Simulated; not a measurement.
# Th2CoSi3 (Imm2): a single-point run

Aim: a sound single-point run of Th2CoSi3 (Imm2). The structure is shown as the input types it.

Program: an electronic-structure code. Level of theory: DFT PBE, scalar-relativistic, plane waves, PAW. These are calculated values, not measurements.

11 further runs of the same task are left out: 4 that didn't finish, 7 set aside as unsound or not needed.

### 1 Starting point

The structure is orthorhombic, space group Imm2 (No. 44). The conventional cell has a = 4.091 Å, b = 4.152 Å, c = 13.974 Å, α = 90.00°, β = 90.00°, γ = 90.00°. Co (site symmetry mm2) is surrounded by 3 Si at 2.26 to 2.32 Å. Si (site symmetry mm2) is surrounded by 2 Co at 2.32 Å and 1 Si at 2.40 Å and 6 Th at 3.04 to 3.15 Å. Around Si (site symmetry mm2) lie 1 Co at 2.26 Å and 2 Si at 2.42 Å and 6 Th at 3.10 to 3.25 Å. Around Si (site symmetry mm2) lie 3 Si at 2.40 to 2.42 Å and 6 Th at 3.12 to 3.16 Å. Th (site symmetry mm2) has 8 Si at 3.04 to 3.12 Å and 4 Co at 3.16 Å as nearest neighbours. Th (site symmetry mm2) has 2 Co at 3.02 Å and 10 Si at 3.15 to 3.25 Å as nearest neighbours.

Coordinates:

```
Co Si Th
1.0
    -2.04555    2.07593    6.98723
     2.04555   -2.07593    6.98723
     2.04555    2.07593   -6.98723
Co Si Th
1 3 2
Direct
  0.16352 0.66352 0.50000
  0.58921 0.58921 0.00000
  0.32534 0.82534 0.50000
  0.41731 0.41731 0.00000
  0.75024 0.25024 0.50000
  0.00437 0.00437 0.00000
```

### 2 The run

File input.yaml:

```yaml
crystal:
  lattice:
    - [-2.0455530492, 2.0759322442, 6.9872335471]
    - [2.0455530492, -2.0759322442, 6.9872335471]
    - [2.0455530492, 2.0759322442, -6.9872335471]
  atoms:
    - { symbol: Co, position: [0.1635238732, 0.6635238732, 0.5], spin: 1.5 }
    - { symbol: Si, position: [0.5892121691, 0.5892121691, 0.0] }
    - { symbol: Si, position: [0.3253439532, 0.8253439532, 0.5] }
    - { symbol: Si, position: [0.4173060822, 0.4173060822, 0.0] }
    - { symbol: Th, position: [0.7502437302, 0.2502437302, 0.5] }
    - { symbol: Th, position: [0.0043711819, 0.0043711819, 0.0] }
basis:
  ecutwfc: 420
  ecutrho_ratio: 0
kpoints:
  mp_grid: { grid: [8, 8, 8] }
hamiltonian:
  xc: pbe
scf:
  occupations: { method: gaussian, width: 0.05 }
  max_iter: 50
output:
  forces: true
  stress: true
magnetization:
  spin_polarized: true
```

Command:

```console
dft run input.yaml --threads 8 --pin off --max-ram 12288MiB --backend cpu --events-out ev --progress --plain --runs-dir out
```

The log of the run:

```text
Error: invalid value for `basis.ecutrho_ratio`: must be in [1, 1024]; got 0
```

It took 0.05 s on 8 threads of Arm Neoverse V2, shared host; peak memory 0.084 GiB.

### 3 Diagnosis

The program refused the input before any cycle. The line that matters: «invalid value for `basis.ecutrho_ratio`: must be in [1, 1024]; got 0»

The number typed is not permitted for that setting.

What to do: choose a value inside the allowed range.

### 4 Summary of results

```
quantity               value
  ending             refused
   cause  value out of range
```

What this shows: The run has to be repeated with the input mended.
